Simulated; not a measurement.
**Mo: one candidate structure**

Aim: relax Mo from this start, iodine type (Cmce, No. 64), and see where it ends.

Program: an electronic-structure code. Level of theory: DFT PBEsol, scalar-relativistic, plane waves, PAW. These are calculated values, not measurements.

### 1 The starting structure

Symmetry: Cmce, No. 64, orthorhombic system. Conventional cell: a = 5.310 Å, b = 3.509 Å, c = 7.158 Å, α = 90.00°, β = 90.00°, γ = 90.00°. Mo (site symmetry m) has 1 Mo at 1.98 Å as nearest neighbours.

Coordinates:

```
Mo
1.0
     2.65489   -1.75468    0.00000
     2.65489    1.75468    0.00000
     0.00000    0.00000    7.15778
Mo
4
Cartesian
  2.6549 -1.2283 0.8375
  2.6549 -0.5264 4.4164
  2.6549 1.2283 6.3203
  2.6549 0.5264 2.7414
```

### 2 A first look at the start

File input.yaml:

```yaml
crystal:
  lattice:
    - [2.6548938882, -1.7546817635, 0.0]
    - [2.6548938882, 1.7546817635, 0.0]
    - [0.0, 0.0, 7.1577842114]
  atoms:
    - { symbol: Mo, position: [0.85, 0.15, 0.117] }
    - { symbol: Mo, position: [0.65, 0.35, 0.617] }
    - { symbol: Mo, position: [0.15, 0.85, 0.883] }
    - { symbol: Mo, position: [0.35, 0.65, 0.383] }
basis:
  ecutwfc: 420
kpoints:
  mp_grid: { grid: [6, 6, 4] }
hamiltonian:
  xc: pbesol
scf:
  occupations: { method: gaussian, width: 0.1 }
  lower_state_search: "off"
output:
  forces: true
  stress: true
  eigenvalues: true
```

The program printed, shortened:

```text
[...]
SCF converged after 6 iterations
Free energy (F): -19584.112397 eV
[...]
E sigma→0 (E₀):  -19584.099217 eV
Entropy (-TS):   -0.026361 eV (-6.590 meV/atom)
Fermi energy:    19.461587 eV
[...]
--- Forces (eV/Å), atoms counted from 1 ---
  atom   1  Mo    -0.00000000     4.35683724     4.72574953
  atom   2  Mo    -0.00000000    -4.35683724     4.72574953
  atom   3  Mo     0.00000000    -4.35683724    -4.72574953
  atom   4  Mo     0.00000000     4.35683724    -4.72574953
[...]
--- Stress (GPa, compression-positive) ---
      -24.955702       0.000000      -0.000000
        0.000000      25.489553       0.000000
       -0.000000       0.000000      55.882162
  P = ⅓ Tr σ = 18.8053 GPa (188.053 kbar)
--- Band table (eV; the first three rows and the last of 39) ---
[...]
```

It took 3.3 s on 1 thread of an Arm CPU, shared host; peak memory 0.34 GiB.

The probe gives pressure 18.8 GPa, largest force 6.43 eV/Å, gap on this mesh none (metal). With stress or forces this large, a rough relaxation on a coarse mesh goes ahead of the careful one.

### 3 Rough relaxation on the coarse mesh

Changes to input.yaml since step 2:

```diff
@@ -23 +23,6 @@
   eigenvalues: true
+relax:
+  adjacent_minimum: "off"
+  f_tol: 0.04
+  max_steps: 70
+  cell: { stress_tol: 0.4 }
```

The program printed:

```text
Warning: RAYON_NUM_THREADS=1 ignored (pool sized by the plan → 1); use --threads N
Engine: dft, aarch64-unknown-linux-gnu
Pseudopotentials: kind: paw
Pseudopotential: Mo, paw, valence charge 14, recommended cutoff 420 eV (normal), Mo.paw
Functional definition: PBEsol
  exchange = pbesol_x
  correlation = pbesol_c
Crystal: 4 atoms, lattice volume = 66.689 Å³
Basis set: ecut = 420 eV, 1307 PW (Γ), exchange–correlation on 48×48×96 points (8 copies of the dense FFT grid, shifted against one another)
Bands: 34, of which v1, the nominal top of the filled ones, is band 28 counted from 1 (27 counted from 0)
Symmetry: 8 space group operations
Space group: Cmce (ITA 64), of the structure as read, at distance tolerance 4.1e-5 Å
k-points: 39 of 144
Non-local potential: Mo, projectors of the file, l = 0: 3, l = 1: 2, l = 2: 2, l = 3: 1
PAW form: soft (Blöchl's): semilocal exchange-correlation on the pseudo side does not see the compensation charge
PAW frozen core: Mo, regenerated for the run's functional, and the local potential with it (the file was generated under x = pbe(κ = 0.804, μ = 0.2195149727645171), c = pbe(β = 0.06672455060314922))
PAW one-centre angular grid: Mo, 590 points (default); XC on 64 Gauss nodes
Initial density: superposition of atomic densities (neutral atoms: chi_scale 0, normalization atom), corrected by the library's trained network
Initial wavefunctions: pseudopotential atomic-orbital guess
Functional: x = pbesol(κ = 0.804, μ = 0.12345679012345678), c = pbesol(β = 0.046)
SCF iter   1: F=—  HF=-19584.141457 eV  |F-HF|=—  |Δ(HF+E_count)|=         —  Δρ=1.72e-2  dr2=1.10e-1  ethr=1.77e-3  ⟨swp⟩=4.9  Hψ=4822  notcnv=0
preconditioner: auto → Kerker (q_TF=auto, 2.650 Å⁻¹)  [metal: Δε(μ)=0.022 eV  Ē_g=4.637 eV  σ=0.100 eV  W_gap=0.12  n_scr=24 (ndim 8)  ℏωp=22.3 eV  f_vac=0.000  D(μ)=5.31/eV (n_scr^D=56)]
SCF iter   2: F=—  HF=-19584.119753 eV  |F-HF|=—  |Δ(HF+E_count)|=   2.17e-2  Δρ=9.14e-3  dr2=3.18e-2  ethr=1.96e-4  ⟨swp⟩=1.0  Hψ=1638  notcnv=0
SCF iter   3: F=—  HF=-19584.112468 eV  |F-HF|=—  |Δ(HF+E_count)|=   7.29e-3  Δρ=9.09e-4  dr2=3.94e-4  ethr=5.68e-5  ⟨swp⟩=2.1  Hψ=1829  notcnv=0
SCF iter   4: F=—  HF=-19584.112430 eV  |F-HF|=—  |Δ(HF+E_count)|=   3.83e-5  Δρ=1.72e-4  dr2=1.95e-5  ethr=7.04e-7  ⟨swp⟩=2.5  Hψ=2301  notcnv=0
SCF iter   5: F=—  HF=-19584.112397 eV  |F-HF|=—  |Δ(HF+E_count)|=   3.24e-5  Δρ=3.85e-5  dr2=9.84e-7  ethr=3.49e-8  ⟨swp⟩=2.0  Hψ=1748  notcnv=0
SCF iter   6: F=-19584.112397 eV  HF=-19584.112397 eV  |F-HF|=5.24e-9  |Δ(HF+E_count)|=   2.05e-7  Δρ=6.75e-6  dr2=2.22e-8  ethr=1.79e-10  ⟨swp⟩=7.4  Hψ=5170  notcnv=0
SCF 1 converged in 6 iterations: F = -19584.112397 eV  dr2 = 2.22e-8
relax step   1: F+E_penalty+E_count = -19584.11239724 eV  Δ(F+E_penalty+E_count) = +0.000e0 eV  max|allowed force component| = 4.726e0 eV/Å  Δτ_max = 0.0000 Å  P = +18.805 GPa  Ω = 66.689 Å³  (6 SCF iters, dr2 threshold 1.00e-7 eV, accepted)
Crystal: 4 atoms, lattice volume = 67.114 Å³
Basis set: ecut = 420 eV, 1297 PW (Γ), exchange–correlation on 48×48×96 points (8 copies of the dense FFT grid, shifted against one another)
Initial density: handed on by an earlier stage of this run
Initial wavefunctions: those handed on with the density
iter 1 solved again at ethr=8.91e-4 eV; its pass at ethr=3.10e-3 eV (dr2=4.99e-1 eV) is discarded
SCF iter   1: F=—  HF=-19587.041783 eV  |F-HF|=—  |Δ(HF+E_count)|=         —  Δρ=2.72e-2  dr2=4.99e-1  ethr=8.91e-4  ⟨swp⟩=1.0  Hψ=7752  notcnv=0
preconditioner: auto → Kerker (q_TF=auto, 2.647 Å⁻¹)  [metal: Δε(μ)=0.050 eV  Ē_g=4.256 eV  σ=0.100 eV  W_gap=0.27  n_scr=24 (ndim 8)  ℏωp=22.2 eV  f_vac=0.000  D(μ)=4.50/eV (n_scr^D=46)]
SCF iter   2: F=—  HF=-19586.946606 eV  |F-HF|=—  |Δ(HF+E_count)|=   9.52e-2  Δρ=1.52e-2  dr2=1.52e-1  ethr=8.91e-4  ⟨swp⟩=2.0  Hψ=1547  notcnv=0
SCF iter   3: F=—  HF=-19586.903474 eV  |F-HF|=—  |Δ(HF+E_count)|=   4.31e-2  Δρ=1.75e-3  dr2=1.23e-3  ethr=2.72e-4  ⟨swp⟩=2.0  Hψ=2012  notcnv=0
SCF iter   4: F=—  HF=-19586.903484 eV  |F-HF|=—  |Δ(HF+E_count)|=   9.49e-6  Δρ=2.85e-4  dr2=3.15e-5  ethr=2.20e-6  ⟨swp⟩=2.9  Hψ=2447  notcnv=0
SCF iter   5: F=—  HF=-19586.903508 eV  |F-HF|=—  |Δ(HF+E_count)|=   2.43e-5  Δρ=3.71e-5  dr2=6.48e-7  ethr=5.63e-8  ⟨swp⟩=2.1  Hψ=1902  notcnv=0
SCF iter   6: F=-19586.903508 eV  HF=-19586.903508 eV  |F-HF|=1.19e-8  |Δ(HF+E_count)|=   6.40e-8  Δρ=7.10e-6  dr2=2.97e-8  ethr=7.14e-10  ⟨swp⟩=5.2  Hψ=5016  notcnv=0
SCF 2 converged in 6 iterations: F = -19586.903508 eV  dr2 = 2.97e-8
relax step   2: F+E_penalty+E_count = -19586.90350784 eV  Δ(F+E_penalty+E_count) = -2.791e0 eV  max|allowed force component| = 1.813e0 eV/Å  Δτ_max = 0.1178 Å  P = -4.908 GPa  Ω = 67.114 Å³  energy of the carried Pulay correction = -8.276e-5 eV  (6 SCF iters, dr2 threshold 4.00e-7 eV, accepted)
Crystal: 4 atoms, lattice volume = 63.578 Å³
Basis set: ecut = 420 eV, 1205 PW (Γ), exchange–correlation on 48×48×96 points (8 copies of the dense FFT grid, shifted against one another)
iter 1 solved again at ethr=1.92e-4 eV; its pass at ethr=3.10e-3 eV (dr2=1.08e-1 eV) is discarded
SCF iter   1: F=—  HF=-19587.939110 eV  |F-HF|=—  |Δ(HF+E_count)|=         —  Δρ=1.63e-2  dr2=1.08e-1  ethr=1.92e-4  ⟨swp⟩=1.0  Hψ=7614  notcnv=0
preconditioner: auto → Kerker (q_TF=auto, 2.671 Å⁻¹)  [metal: Δε(μ)=0.020 eV  Ē_g=4.335 eV  σ=0.100 eV  W_gap=0.11  n_scr=20 (ndim 8)  ℏωp=22.8 eV  f_vac=0.000  D(μ)=4.15/eV (n_scr^D=46)]
SCF iter   2: F=—  HF=-19587.917357 eV  |F-HF|=—  |Δ(HF+E_count)|=   2.18e-2  Δρ=9.36e-3  dr2=3.55e-2  ethr=1.92e-4  ⟨swp⟩=1.0  Hψ=1326  notcnv=0
SCF iter   3: F=—  HF=-19587.907530 eV  |F-HF|=—  |Δ(HF+E_count)|=   9.83e-3  Δρ=9.25e-4  dr2=2.60e-4  ethr=6.34e-5  ⟨swp⟩=2.0  Hψ=1763  notcnv=0
SCF iter   4: F=—  HF=-19587.907565 eV  |F-HF|=—  |Δ(HF+E_count)|=   3.50e-5  Δρ=1.30e-4  dr2=4.00e-6  ethr=4.64e-7  ⟨swp⟩=2.3  Hψ=2411  notcnv=0
iter 5 did not close the SCF: its close was put off for the readings that it lacked (scf_convergence_deferred on its scf_iter line)
SCF iter   5: F=-19587.907566 eV  HF=-19587.907566 eV  |F-HF|=8.99e-9  |Δ(HF+E_count)|=   8.31e-7  Δρ=1.54e-5  dr2=8.14e-8  ethr=7.14e-9  ⟨swp⟩=2.2  Hψ=2234  notcnv=0
SCF iter   6: F=-19587.907566 eV  HF=-19587.907566 eV  |F-HF|=8.04e-10  |Δ(HF+E_count)|=  5.31e-10  Δρ=2.86e-6  dr2=3.43e-9  ethr=1.45e-10  ⟨swp⟩=2.3  Hψ=4083  notcnv=0
SCF 3 converged in 6 iterations: F = -19587.907566 eV  dr2 = 3.43e-9
relax step   3: F+E_penalty+E_count = -19587.90756573 eV  Δ(F+E_penalty+E_count) = -1.004e0 eV  max|allowed force component| = 1.403e0 eV/Å  Δτ_max = 0.0661 Å  P = +0.990 GPa  Ω = 63.578 Å³  energy of the carried Pulay correction = +6.222e-4 eV  (6 SCF iters, dr2 threshold 4.00e-7 eV, accepted)
[... from here on, the SCF cycles and remarks between the steps are left out ...]
relax step   4: F+E_penalty+E_count = -19588.72064632 eV  Δ(F+E_penalty+E_count) = -8.131e-1 eV  max|allowed force component| = 4.246e-1 eV/Å  Δτ_max = 0.1104 Å  P = +8.160 GPa  Ω = 60.727 Å³  energy of the carried Pulay correction = +1.219e-3 eV  (6 SCF iters, dr2 threshold 4.00e-7 eV, accepted)
relax step   5: F+E_penalty+E_count = -19589.31864568 eV  Δ(F+E_penalty+E_count) = -5.980e-1 eV  max|allowed force component| = 3.678e-1 eV/Å  Δτ_max = 0.0358 Å  P = +6.003 GPa  Ω = 60.685 Å³  energy of the carried Pulay correction = +1.228e-3 eV  (6 SCF iters, dr2 threshold 4.00e-7 eV, accepted)
relax step   6: F+E_penalty+E_count = -19589.78756143 eV  Δ(F+E_penalty+E_count) = -4.689e-1 eV  max|allowed force component| = 2.004e-1 eV/Å  Δτ_max = 0.0290 Å  P = +6.900 GPa  Ω = 60.045 Å³  energy of the carried Pulay correction = +1.366e-3 eV  (6 SCF iters, dr2 threshold 4.00e-7 eV, accepted)
relax step   7: F+E_penalty+E_count = -19589.93319262 eV  Δ(F+E_penalty+E_count) = -1.456e-1 eV  max|allowed force component| = 1.084e-1 eV/Å  Δτ_max = 0.0060 Å  P = +2.657 GPa  Ω = 60.573 Å³  energy of the carried Pulay correction = +1.252e-3 eV  (6 SCF iters, dr2 threshold 4.00e-7 eV, accepted)
relax step   8: F+E_penalty+E_count = -19589.95693853 eV  Δ(F+E_penalty+E_count) = -2.375e-2 eV  max|allowed force component| = 3.694e-3 eV/Å  Δτ_max = 0.0089 Å  P = +0.374 GPa  Ω = 60.979 Å³  energy of the carried Pulay correction = +1.165e-3 eV  (6 SCF iters, dr2 threshold 4.00e-7 eV, accepted)
relax step   9: F+E_penalty+E_count = -19589.95732255 eV  Δ(F+E_penalty+E_count) = -3.840e-4 eV  max|allowed force component| = 1.835e-4 eV/Å  Δτ_max = 0.0009 Å  P = +0.055 GPa  Ω = 61.047 Å³  energy of the carried Pulay correction = +1.151e-3 eV  (6 SCF iters, dr2 threshold 4.00e-7 eV, accepted)
relax step  10: F+E_penalty+E_count = -19590.00602838 eV  Δ(F+E_penalty+E_count) = -4.871e-2 eV  max|allowed force component| = 1.827e-4 eV/Å  Δτ_max = 0.0000 Å  P = +1.285 GPa  Ω = 61.047 Å³  stress off target by 3.50e0 GPa  SCF on the basis re-selected at this cell (its energy is not comparable with the rows above)  (6 SCF iters)
relax step  11: F+E_penalty+E_count = -19590.01288507 eV  Δ(F+E_penalty+E_count) = -6.857e-3 eV  max|allowed force component| = 1.186e-3 eV/Å  Δτ_max = 0.0003 Å  P = -0.184 GPa  Ω = 61.368 Å³  energy of the carried Pulay correction = -5.973e-5 eV  (6 SCF iters, dr2 threshold 4.00e-7 eV, accepted)
relax step  12: F+E_penalty+E_count = -19590.01322725 eV  Δ(F+E_penalty+E_count) = -3.422e-4 eV  max|allowed force component| = 8.147e-4 eV/Å  Δτ_max = 0.0005 Å  P = +0.001 GPa  Ω = 61.330 Å³  energy of the carried Pulay correction = -5.353e-5 eV  (6 SCF iters, dr2 threshold 4.00e-7 eV, accepted)
iter 1 solved again at ethr=5.74e-9 eV; its pass at ethr=3.10e-3 eV (dr2=3.21e-6 eV) is discarded
SCF iter   1: F=—  HF=-19590.013326 eV  |F-HF|=—  |Δ(HF+E_count)|=         —  Δρ=1.46e-4  dr2=3.03e-7  ethr=5.74e-9  ⟨swp⟩=3.6  Hψ=8950  notcnv=0
preconditioner: auto → Kerker (q_TF=auto, 2.687 Å⁻¹)  [metal: Δε(μ)=0.082 eV  Ē_g=4.505 eV  σ=0.100 eV  W_gap=0.40  n_scr=18 (ndim 8)  ℏωp=23.2 eV  f_vac=0.000  D(μ)=1.77/eV (n_scr^D=6)]
SCF iter   2: F=—  HF=-19590.013279 eV  |F-HF|=—  |Δ(HF+E_count)|=   4.71e-5  Δρ=7.40e-5  dr2=7.76e-8  ethr=5.41e-10  ⟨swp⟩=1.0  Hψ=1327  notcnv=0
iter 3 did not close the SCF: its close was put off for the readings that it lacked (scf_convergence_deferred on its scf_iter line)
SCF iter   3: F=-19590.013280 eV  HF=-19590.013280 eV  |F-HF|=3.64e-11  |Δ(HF+E_count)|=   5.28e-7  Δρ=6.85e-7  dr2=5.15e-11  ethr=1.39e-10  ⟨swp⟩=1.0  Hψ=1326  notcnv=0
iter 4 did not close the SCF: its close was put off for the readings that it lacked (scf_convergence_deferred on its scf_iter line)
SCF iter   4: F=-19590.013280 eV  HF=-19590.013280 eV  |F-HF|=7.28e-12  |Δ(HF+E_count)|=  8.73e-11  Δρ=1.51e-7  dr2=3.88e-12  ethr=1.00e-12  ⟨swp⟩=1.5  Hψ=1477  notcnv=0
iter 5 did not close the SCF: its close was put off for the readings that it lacked (scf_convergence_deferred on its scf_iter line)
SCF iter   5: F=-19590.013280 eV  HF=-19590.013280 eV  |F-HF|=0.00e0  |Δ(HF+E_count)|=    0.00e0  Δρ=1.02e-8  dr2=2.31e-14  ethr=1.00e-12  ⟨swp⟩=1.0  Hψ=1326  notcnv=0
iter 6 did not close the SCF: its close was put off for the readings that it lacked (scf_convergence_deferred on its scf_iter line)
SCF iter   6: F=-19590.013280 eV  HF=-19590.013280 eV  |F-HF|=0.00e0  |Δ(HF+E_count)|=    0.00e0  Δρ=1.66e-9  dr2=7.13e-16  ethr=1.00e-12  ⟨swp⟩=1.0  Hψ=1326  notcnv=0
SCF iter   7: F=-19590.013280 eV  HF=-19590.013280 eV  |F-HF|=0.00e0  |Δ(HF+E_count)|=    0.00e0  Δρ=2.35e-10  dr2=1.23e-17  ethr=1.00e-12  ⟨swp⟩=1.0  Hψ=2808  notcnv=0
SCF 13 converged in 7 iterations: F = -19590.013280 eV  dr2 = 1.23e-17
relax step  13: F+E_penalty+E_count = -19590.01327976 eV  Δ(F+E_penalty+E_count) = -5.251e-5 eV  max|allowed force component| = 8.144e-4 eV/Å  Δτ_max = 0.0000 Å  P = +0.001 GPa  Ω = 61.330 Å³  stress off target by 8.56e-2 GPa  SCF on the basis re-selected at this cell (its energy is not comparable with the rows above)  (7 SCF iters)
basis re-selected at this cell: Δ(F+E_penalty+E_count) = -5.251e-5 eV, ΔP = -0.000 GPa vs the last step (what re-selecting the basis moved, of the pressure what is left beyond the Pulay correction that the steps carried, after the strain that the cell walked since its last selection, with what the two solves' SCF thresholds leave and, on support functions, any second-order correction that the steps lacked; it is no measure of the basis error at this ecutwfc). This SCF's stress stands 8.56e-2 GPa from its target on what of the cell is left free (relax.cell.stress_tol is 4.00e-1 GPa) and its largest allowed force component is 8.14e-4 eV/Å (relax.f_tol is 4.00e-2 eV/Å): within both
SCF converged after 7 iterations
Free energy (F): -19590.013280 eV
Harris-Foulkes:  -19590.013280 eV  (|F-HF|=0.00e0)
Internal energy: -19590.004431 eV  (E = F + TS)
E sigma→0 (E₀):  -19590.008855 eV
Entropy (-TS):   -0.008849 eV (-2.212 meV/atom)
Fermi energy:    21.439213 eV
--- Per-component energies (eV) ---
  E_band       = -200.665570
  E_kinetic    = 1765.921794
  E_local      = -3083.117284  (includes V_loc(G=0)·N_el)
  E_nonlocal   = 577.791510
  E_hartree    = 1017.383894
  E_xc         = -730.846992
  E_vxc        = -915.514709  (∫ρ·V_xc dr)
  E_paw        = -12575.189182  (= ΣΔE_a)
  E_vpaw       = -580.514826  (= ΣTr[D̂ρ^β])
  E_aug_tail   = 0.000156  (compensation charges beyond the density's cutoff)
  E_ewald      = -6562.785525
  E_core_change = 0.837197  (= ΣΔE_core)
  E_smearing   = -0.008849  (= −TS)
  E_closure    = 0.000000  (closes the sum)
  Σ components = -19590.013280   (vs F -19590.013280, Δ=0.00e0)
--- Forces (eV/Å), atoms counted from 1 ---
  atom   1  Mo     0.00000000    -0.00081439    -0.00002464
  atom   2  Mo     0.00000000     0.00081439    -0.00002464
  atom   3  Mo    -0.00000000     0.00081439     0.00002464
  atom   4  Mo    -0.00000000    -0.00081439     0.00002464
  max |Σ_I F_I| component: 1.08e-19 eV/Å
--- Stress (GPa, compression-positive) ---
       -0.060789       0.000000       0.000000
        0.000000       0.085554       0.000000
        0.000000       0.000000      -0.021860
  P = ⅓ Tr σ = 0.0010 GPa (0.010 kbar)
--- Band table (eV; the first three rows and the last of 39) ---
  k-point 0: bands = ["-39.7762", "-39.6415", "-39.6415", "-39.5035", "-14.4948", "-13.7940", "-13.7940", "-13.4446", "-13.2278", "-13.2277", "-13.0420", "-13.0024", "-12.9972", "-12.9878", "-12.9878", "-12.9787", "14.1130", "15.9973", "16.0756", "16.0756", "17.9203", "18.8095", "18.8095", "19.7444", "19.7444", "19.9156", "19.9986", "20.1704", "22.5802", "22.5802", "22.6811", "22.6811", "22.9661", "23.1066"]
  k-point 1: bands = ["-39.7661", "-39.6934", "-39.5891", "-39.5141", "-14.4430", "-14.0675", "-13.5130", "-13.4284", "-13.3117", "-13.1426", "-13.1014", "-13.0199", "-12.9965", "-12.9914", "-12.9843", "-12.9794", "14.2870", "15.4594", "16.0614", "16.3085", "17.9825", "18.4494", "19.2004", "19.7066", "19.8205", "19.9696", "20.3290", "20.3323", "21.5750", "22.4079", "22.6000", "22.9046", "22.9797", "23.1428"]
  k-point 2: bands = ["-39.7371", "-39.7371", "-39.5442", "-39.5442", "-14.2941", "-14.2941", "-13.3819", "-13.3819", "-13.2684", "-13.2684", "-13.0693", "-13.0693", "-12.9944", "-12.9944", "-12.9814", "-12.9814", "14.7756", "14.7756", "16.2143", "16.2143", "18.1641", "18.1641", "19.5612", "19.5612", "19.8640", "19.8640", "20.8094", "20.8094", "21.3652", "21.3652", "22.7309", "22.7309", "23.1518", "23.1518"]
  k-point 38: bands = ["-39.4469", "-39.4469", "-39.3145", "-39.3145", "-14.4584", "-14.4584", "-14.1404", "-14.1404", "-13.9534", "-13.9534", "-13.8757", "-13.8757", "-13.5858", "-13.5858", "-13.1938", "-13.1938", "16.2239", "16.2239", "16.3893", "16.3893", "16.4421", "16.4421", "18.6869", "18.6869", "20.4535", "20.4535", "22.1201", "22.1201", "23.4183", "23.4183", "23.8133", "23.8133", "25.8045", "25.8045"]
--- Relaxed structure (11 steps of the walk, 11 accepted, 2 SCFs on fresh bases) ---
  F+E_penalty+E_count = -19590.01327976 eV   max|allowed force component| = 8.144e-4 eV/Å   (the final SCF, on the basis selected at the relaxed cell)
  cell:  # Å, volume = 61.3300 Å³
    - [2.1973577270505995, -1.5620524201227084, -1.1173513547726108e-17]
    - [2.1973577270505995, 1.5620524201227084, -1.1173513547726096e-17]
    - [-3.0124593383279114e-17, 2.2520961452122208e-32, 8.934010925783848]
  atoms:
    - { symbol: Mo, position: [0.7499415736424012, 0.2500584263575988, 0.1250001025586604] }
    - { symbol: Mo, position: [0.7500584263575987, 0.24994157364240127, 0.6250001025586603] }
    - { symbol: Mo, position: [0.2500584263575988, 0.7499415736424012, 0.8749998974413399] }
    - { symbol: Mo, position: [0.24994157364240127, 0.7500584263575987, 0.3749998974413397] }
```

Run time: 52 s. Hardware: 1 thread of an Arm CPU, shared host; peak memory 0.36 GiB.

Step by step:

```
step  energy from step 1 (eV/cell)  largest force component (eV/Å)  pressure (GPa)  volume (Å³)
   1                        0.0000                          4.7257           18.81        66.69
   2                       -2.7911                          1.8132           -4.91        67.11
   3                       -3.7952                          1.4029            0.99        63.58
   4                       -4.6082                          0.4246            8.16        60.73
   5                       -5.2062                          0.3678            6.00        60.68
   6                       -5.6752                          0.2004            6.90        60.05
   7                       -5.8208                          0.1084            2.66        60.57
   8                       -5.8445                          0.0037            0.37        60.98
   9                       -5.8449                          0.0002            0.05        61.05
  10                       -5.8936                          0.0002            1.29        61.05
  11                       -5.9005                          0.0012           -0.18        61.37
  12                       -5.9008                          0.0008            0.00        61.33
  13                       -5.9009                          0.0008            0.00        61.33
```

Step 1 is the start. Steps 10, 13 each repeat the geometry before them on a plane-wave basis chosen anew, so the energy can jump there without any move.

Lengths and angles in the start's conventional setting:

|  | before | after | change |
| --- | --- | --- | --- |
| a (Å) | 5.310 | 4.395 | -17.2 % |
| b (Å) | 3.509 | 3.124 | -11.0 % |
| c (Å) | 7.158 | 8.934 | +24.8 % |
| volume (Å³/atom) | 16.67 | 15.33 | -8.0 % |
| shortest distance (Å) | 1.978 | 2.696 | +36.3 % |
| space group (0.01 Å) | Cmce | Fmmm | changed |

(Continued in part 2 of 2.)
